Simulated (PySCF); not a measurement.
# SnF2 (SMILES [F][Sn][F]): BCCD(T)/STO-3G

What is the energy change on altering one bond length of SnF2 at BCCD(T)/STO-3G? The job is set up through a Python script.

The results are computed with PySCF 2.14.0.

7 further runs of the same task are left out: 7 set aside as unsound or not needed.

**1. The structure to begin with**

The species is SnF2 (3 atoms), meant as a singlet with charge 0. As SMILES, `[F][Sn][F]`. The shape comes from GFN2-xTB, which is rough for such elements, and wasn't checked as a minimum.

Bond lengths: Sn1–F2 2.077 Å, Sn1–F3 2.076 Å. Angles: F2–Sn1–F3 102.6°.

**2. The energy at BCCD(T)/STO-3G**

Input file input.py:

```python
from pyscf import gto, scf, cc
from pyscf.cc.bccd import bccd_kernel_

mol = gto.M(
    atom='Sn 0.005290 -0.007560 -0.865150; F 1.618310 -0.021230 0.443060; F -1.623610 0.028790 0.422090',
    spin=0,
    verbose=3,
    max_memory=1860,
    basis='sto-3g',
)

mf = scf.RHF(mol)
mf.conv_tol = 1e-10
mf.kernel()
if not mf.converged:
    mf = mf.newton().run(mf.mo_coeff, mf.mo_occ)

mycc = cc.CCSD(mf, frozen=20).run()
mycc = bccd_kernel_(mycc, diis=True)
e_t = mycc.ccsd_t()
energy = mycc.e_tot + e_t
print('E(%s) = %.9f' % ('BCCD(T)', energy))
```

Run with:

```
$ OMP_NUM_THREADS=1 python input.py
```

Output:

```text
converged SCF energy = -6159.31021389925
E(CCSD) = -6159.406994894255  E_corr = -0.09678099500699841
BCCD loop starts.

******** <class 'pyscf.cc.ccsd.CCSD'> ********
CC2 = 0
CCSD nocc = 14, nmo = 17
frozen orbitals 20
max_cycle = 50
direct = 0
conv_tol = 1e-07
conv_tol_normt = 1e-05
diis_space = 6
diis_start_cycle = 0
diis_start_energy_diff = 1e+09
Init E_corr(CCSD) = -0.0899587342181663
cycle = 1  E_corr(CCSD) = -0.131593203149644  dE = -0.0416344689  norm(t1,t2) = 0.146053
cycle = 2  E_corr(CCSD) = -0.103851080916826  dE = 0.0277421222  norm(t1,t2) = 0.0708131
cycle = 3  E_corr(CCSD) = -0.113495519962772  dE = -0.00964443905  norm(t1,t2) = 0.0589363
cycle = 4  E_corr(CCSD) = -0.113556067786319  dE = -6.05478235e-05  norm(t1,t2) = 0.0122598
cycle = 5  E_corr(CCSD) = -0.113745595749667  dE = -0.000189527963  norm(t1,t2) = 0.00413054
cycle = 6  E_corr(CCSD) = -0.113988208360606  dE = -0.000242612611  norm(t1,t2) = 0.00231226
cycle = 7  E_corr(CCSD) = -0.114081193062498  dE = -9.29847019e-05  norm(t1,t2) = 0.000605897
cycle = 8  E_corr(CCSD) = -0.114102717403133  dE = -2.15243406e-05  norm(t1,t2) = 0.000269127
cycle = 9  E_corr(CCSD) = -0.114121236199383  dE = -1.85187962e-05  norm(t1,t2) = 0.000129846
cycle = 10  E_corr(CCSD) = -0.114118609835838  dE = 2.62636354e-06  norm(t1,t2) = 2.4254e-05
cycle = 11  E_corr(CCSD) = -0.114120439363722  dE = -1.82952788e-06  norm(t1,t2) = 1.13432e-05
cycle = 12  E_corr(CCSD) = -0.114119855181105  dE = 5.84182617e-07  norm(t1,t2) = 4.14646e-06
cycle = 13  E_corr(CCSD) = -0.114120018087037  dE = -1.62905931e-07  norm(t1,t2) = 1.94972e-06
cycle = 14  E_corr(CCSD) = -0.114120072452673  dE = -5.43656364e-08  norm(t1,t2) = 1.0122e-06
CCSD converged
E(CCSD) = -6159.40174284459  E_corr = -0.1141200724526729
BCC iter:    0  E:   -6159.401742844590  dE:    5.252e-03  |t1|:    2.982e-02

******** <class 'pyscf.cc.ccsd.CCSD'> ********
CC2 = 0
CCSD nocc = 14, nmo = 17
frozen orbitals 20
max_cycle = 50
direct = 0
conv_tol = 1e-07
conv_tol_normt = 1e-05
diis_space = 6
diis_start_cycle = 0
diis_start_energy_diff = 1e+09
Init E_corr(CCSD) = -0.109917710049798
cycle = 1  E_corr(CCSD) = -0.10373459666902  dE = 0.00618311338  norm(t1,t2) = 0.0311066
cycle = 2  E_corr(CCSD) = -0.108082546178881  dE = -0.00434794951  norm(t1,t2) = 0.0104334
cycle = 3  E_corr(CCSD) = -0.10682033541052  dE = 0.00126221077  norm(t1,t2) = 0.00900073
cycle = 4  E_corr(CCSD) = -0.106830716523266  dE = -1.03811127e-05  norm(t1,t2) = 0.0019194
cycle = 5  E_corr(CCSD) = -0.106839470097596  dE = -8.75357433e-06  norm(t1,t2) = 0.000553106
cycle = 6  E_corr(CCSD) = -0.106823246124328  dE = 1.62239733e-05  norm(t1,t2) = 0.00032544
cycle = 7  E_corr(CCSD) = -0.106806777387455  dE = 1.64687369e-05  norm(t1,t2) = 0.000131216
cycle = 8  E_corr(CCSD) = -0.106802152161816  dE = 4.62522564e-06  norm(t1,t2) = 4.46994e-05
cycle = 9  E_corr(CCSD) = -0.106799202193015  dE = 2.9499688e-06  norm(t1,t2) = 1.93842e-05
cycle = 10  E_corr(CCSD) = -0.106799419635304  dE = -2.17442289e-07  norm(t1,t2) = 5.4194e-06
cycle = 11  E_corr(CCSD) = -0.106798924837903  dE = 4.94797401e-07  norm(t1,t2) = 3.02576e-06
cycle = 12  E_corr(CCSD) = -0.106799084527815  dE = -1.59689912e-07  norm(t1,t2) = 9.74422e-07
cycle = 13  E_corr(CCSD) = -0.106799033961132  dE = 5.0566683e-08  norm(t1,t2) = 4.1738e-07
CCSD converged
E(CCSD) = -6159.40243708382  E_corr = -0.1067990339611316
BCC iter:    1  E:   -6159.402437083820  dE:   -6.942e-04  |t1|:    3.386e-03

******** <class 'pyscf.cc.ccsd.CCSD'> ********
CC2 = 0
CCSD nocc = 14, nmo = 17
frozen orbitals 20
max_cycle = 50
direct = 0
conv_tol = 1e-07
conv_tol_normt = 1e-05
diis_space = 6
diis_start_cycle = 0
diis_start_energy_diff = 1e+09
Init E_corr(CCSD) = -0.107086498101652
cycle = 1  E_corr(CCSD) = -0.107727926133722  dE = -0.000641428032  norm(t1,t2) = 0.00306341
cycle = 2  E_corr(CCSD) = -0.107229727479277  dE = 0.000498198654  norm(t1,t2) = 0.0013078
cycle = 3  E_corr(CCSD) = -0.107390463295854  dE = -0.000160735817  norm(t1,t2) = 0.00113
cycle = 4  E_corr(CCSD) = -0.107394617422327  dE = -4.15412647e-06  norm(t1,t2) = 0.000252971
cycle = 5  E_corr(CCSD) = -0.107397836160597  dE = -3.21873827e-06  norm(t1,t2) = 8.22088e-05
cycle = 6  E_corr(CCSD) = -0.107403144494027  dE = -5.30833343e-06  norm(t1,t2) = 4.66879e-05
cycle = 7  E_corr(CCSD) = -0.107405060607329  dE = -1.9161133e-06  norm(t1,t2) = 1.21007e-05
cycle = 8  E_corr(CCSD) = -0.107405326738525  dE = -2.66131196e-07  norm(t1,t2) = 3.42053e-06
cycle = 9  E_corr(CCSD) = -0.107405490374409  dE = -1.63635885e-07  norm(t1,t2) = 1.5674e-06
cycle = 10  E_corr(CCSD) = -0.107405505546787  dE = -1.51723772e-08  norm(t1,t2) = 4.58381e-07
CCSD converged
E(CCSD) = -6159.402340078293  E_corr = -0.1074055055467866
BCC iter:    2  E:   -6159.402340078293  dE:    9.701e-05  |t1|:    7.588e-05

******** <class 'pyscf.cc.ccsd.CCSD'> ********
CC2 = 0
CCSD nocc = 14, nmo = 17
frozen orbitals 20
max_cycle = 50
direct = 0
conv_tol = 1e-07
conv_tol_normt = 1e-05
diis_space = 6
diis_start_cycle = 0
diis_start_energy_diff = 1e+09
Init E_corr(CCSD) = -0.107411443723364
cycle = 1  E_corr(CCSD) = -0.107420804317328  dE = -9.36059396e-06  norm(t1,t2) = 5.67781e-05
cycle = 2  E_corr(CCSD) = -0.107412065353473  dE = 8.73896385e-06  norm(t1,t2) = 2.81932e-05
cycle = 3  E_corr(CCSD) = -0.107415267738114  dE = -3.20238464e-06  norm(t1,t2) = 2.3476e-05
cycle = 4  E_corr(CCSD) = -0.107415211324172  dE = 5.64139427e-08  norm(t1,t2) = 6.83805e-06
CCSD converged
E(CCSD) = -6159.402337340855  E_corr = -0.1074152113241718
BCC iter:    3  E:   -6159.402337340855  dE:    2.737e-06  |t1|:    6.500e-06
CCSD(T) correction = -0.0159841772394595
E(BCCD(T)) = -6159.418321518
```

It took 1.4 s on 1 thread of Arm Neoverse V1, shared host; peak memory 0.11 GiB.

**3. The distorted shape at the same level**

Input file job.py:

```python
from pyscf import gto, scf, cc
from pyscf.cc.bccd import bccd_kernel_

mol = gto.Mole()
mol.atom = '''
Sn  -0.317347  -0.004826  -1.126819
F    1.618310  -0.021230   0.443060
F   -1.946247   0.031524   0.160421
'''
mol.basis = 'sto-3g'
mol.spin = 0
mol.max_memory = 1860
mol.verbose = 4
mol.charge = 0
mol.build()

mf = scf.RHF(mol)
mf.conv_tol = 1e-10
mf.kernel()
if not mf.converged:
    mf = mf.newton().run(mf.mo_coeff, mf.mo_occ)

mycc = cc.CCSD(mf, frozen=20).run()
mycc = bccd_kernel_(mycc, diis=True)
e_t = mycc.ccsd_t()
energy = mycc.e_tot + e_t
print('Final energy', energy)
```

Run with:

```
$ OMP_NUM_THREADS=1 python job.py
```

Output:

```text
PySCF version 2.14.0

[INPUT] num. atoms = 3
[INPUT] num. electrons = 68
[INPUT] charge = 0
[INPUT] spin (= nelec alpha-beta = 2S) = 0
[INPUT] symmetry False subgroup None
[INPUT] Mole.unit = angstrom
[INPUT] Symbol           X                Y                Z      unit          X                Y                Z       unit  Magmom
[INPUT]  1 Sn    -0.317347000000  -0.004826000000  -1.126819000000 AA   -0.599698916452  -0.009119818277  -2.129379301956 Bohr   0.0
[INPUT]  2 F      1.618310000000  -0.021230000000   0.443060000000 AA    3.058162684645  -0.040118885625   0.837262056750 Bohr   0.0
[INPUT]  3 F     -1.946247000000   0.031524000000   0.160421000000 AA   -3.677873800756   0.059571726351   0.303151754629 Bohr   0.0

nuclear repulsion = 222.213610612995
number of shells = 17
number of NR pGTOs = 111
number of NR cGTOs = 37
basis = sto-3g
ecp = {}

******** <class 'pyscf.scf.hf.RHF'> ********
method = RHF
initial guess = minao
damping factor = 0
level_shift factor = 0
DIIS = <class 'pyscf.scf.diis.CDIIS'>
diis_start_cycle = 1
diis_space = 8
diis_damp = 0
SCF conv_tol = 1e-10
SCF conv_tol_grad = None
SCF max_cycles = 50
direct_scf = True
direct_scf_tol = 1e-13
Set gradient conv threshold to 1e-05
Initial guess from minao.
init E= -6141.48645838342
  HOMO = -0.645466544503047  LUMO = -0.359221269599182  gap/eV = 7.78913
cycle= 1 E= -6159.03803262624  delta_E= -17.6  |g|= 0.449  |ddm|= 1.85
  HOMO = -0.0131121933342105  LUMO = 0.0824252954846996  gap/eV = 2.59971
[... 25 lines left out ...]
converged SCF energy = -6159.22291856746
[... 12 lines left out ...]
Init t2, MP2 energy = -6159.31319939454  E_corr(MP2) -0.0902808270808903
[... 18 lines left out ...]
CCSD converged
[... 33 lines left out ...]
CCSD converged
[... 30 lines left out ...]
CCSD converged
[... 25 lines left out ...]
CCSD converged
[... 3 lines left out ...]
******** <class 'pyscf.cc.ccsd.CCSD'> ********
CC2 = 0
CCSD nocc = 14, nmo = 17
frozen orbitals 20
max_cycle = 50
direct = 0
conv_tol = 1e-07
conv_tol_normt = 1e-05
diis_space = 6
diis_start_cycle = 0
diis_start_energy_diff = 1e+09
Init E_corr(CCSD) = -0.141782852630526
cycle = 1  E_corr(CCSD) = -0.141791430290947  dE = -8.57766042e-06  norm(t1,t2) = 0.000493651
cycle = 2  E_corr(CCSD) = -0.141775613285719  dE = 1.58170052e-05  norm(t1,t2) = 0.000219458
cycle = 3  E_corr(CCSD) = -0.141785204279755  dE = -9.59099404e-06  norm(t1,t2) = 0.000191815
cycle = 4  E_corr(CCSD) = -0.141784736876099  dE = 4.67403656e-07  norm(t1,t2) = 3.74694e-05
cycle = 5  E_corr(CCSD) = -0.141786746681155  dE = -2.00980506e-06  norm(t1,t2) = 2.21506e-05
cycle = 6  E_corr(CCSD) = -0.141786895195241  dE = -1.48514086e-07  norm(t1,t2) = 9.40292e-06
cycle = 7  E_corr(CCSD) = -0.141786775656095  dE = 1.19539146e-07  norm(t1,t2) = 4.2465e-06
cycle = 8  E_corr(CCSD) = -0.141786667738782  dE = 1.07917313e-07  norm(t1,t2) = 1.37055e-06
cycle = 9  E_corr(CCSD) = -0.14178664687371  dE = 2.08650713e-08  norm(t1,t2) = 7.43913e-07
CCSD converged
E(CCSD) = -6159.347621788947  E_corr = -0.1417866468737105
BCC iter:    3  E:   -6159.347621788947  dE:    5.190e-06  |t1|:    8.842e-05

******** <class 'pyscf.cc.ccsd.CCSD'> ********
CC2 = 0
CCSD nocc = 14, nmo = 17
frozen orbitals 20
max_cycle = 50
direct = 0
conv_tol = 1e-07
conv_tol_normt = 1e-05
diis_space = 6
diis_start_cycle = 0
diis_start_energy_diff = 1e+09
Init E_corr(CCSD) = -0.14178514265614
cycle = 1  E_corr(CCSD) = -0.141783616803643  dE = 1.5258525e-06  norm(t1,t2) = 9.1961e-05
cycle = 2  E_corr(CCSD) = -0.141786004180342  dE = -2.3873767e-06  norm(t1,t2) = 3.50619e-05
cycle = 3  E_corr(CCSD) = -0.14178454936753  dE = 1.45481281e-06  norm(t1,t2) = 3.03533e-05
cycle = 4  E_corr(CCSD) = -0.141784626304128  dE = -7.69365981e-08  norm(t1,t2) = 5.04881e-06
CCSD converged
E(CCSD) = -6159.34762268919  E_corr = -0.1417846263041279
BCC iter:    4  E:   -6159.347622689190  dE:   -9.002e-07  |t1|:    6.734e-06
CCSD(T) correction = -0.0125413238062886
Final energy -6159.360164013
```

Run time: 1.6 s. Hardware: 1 thread of Arm Neoverse V1, shared host; peak memory 0.11 GiB.

**4. Summary of results**

At BCCD(T)/STO-3G, 20 core orbitals frozen:

```
                                                          quantity           value
                                         first shape: total energy  -6159.41832 Eh
         first shape: correlation energy (20 core orbitals frozen)      -108.1 mEh
                                       first shape: (T) correction      -15.98 mEh
                                     distorted shape: total energy  -6159.36016 Eh
     distorted shape: correlation energy (20 core orbitals frozen)      -137.2 mEh
                                   distorted shape: (T) correction      -12.54 mEh
energy change with the Sn1–F2 bond stretched from 2.077 to 2.492 Å        1.583 eV
```

What this shows: With the Sn1–F2 bond stretched from 2.077 to 2.492 Å the energy rises by 1.58 eV (153 kJ/mol). The first shape isn't relaxed at this level, so the change isn't measured from a minimum. The minimal basis adds a large error of its own. The triples (first shape) make up 14.8 % of the correlation energy. Relativity is left out (first shape) although the molecule holds a heavy atom. The triples (distorted shape) make up 9.1 % of the correlation energy. Relativity is left out (distorted shape) although the molecule holds a heavy atom.
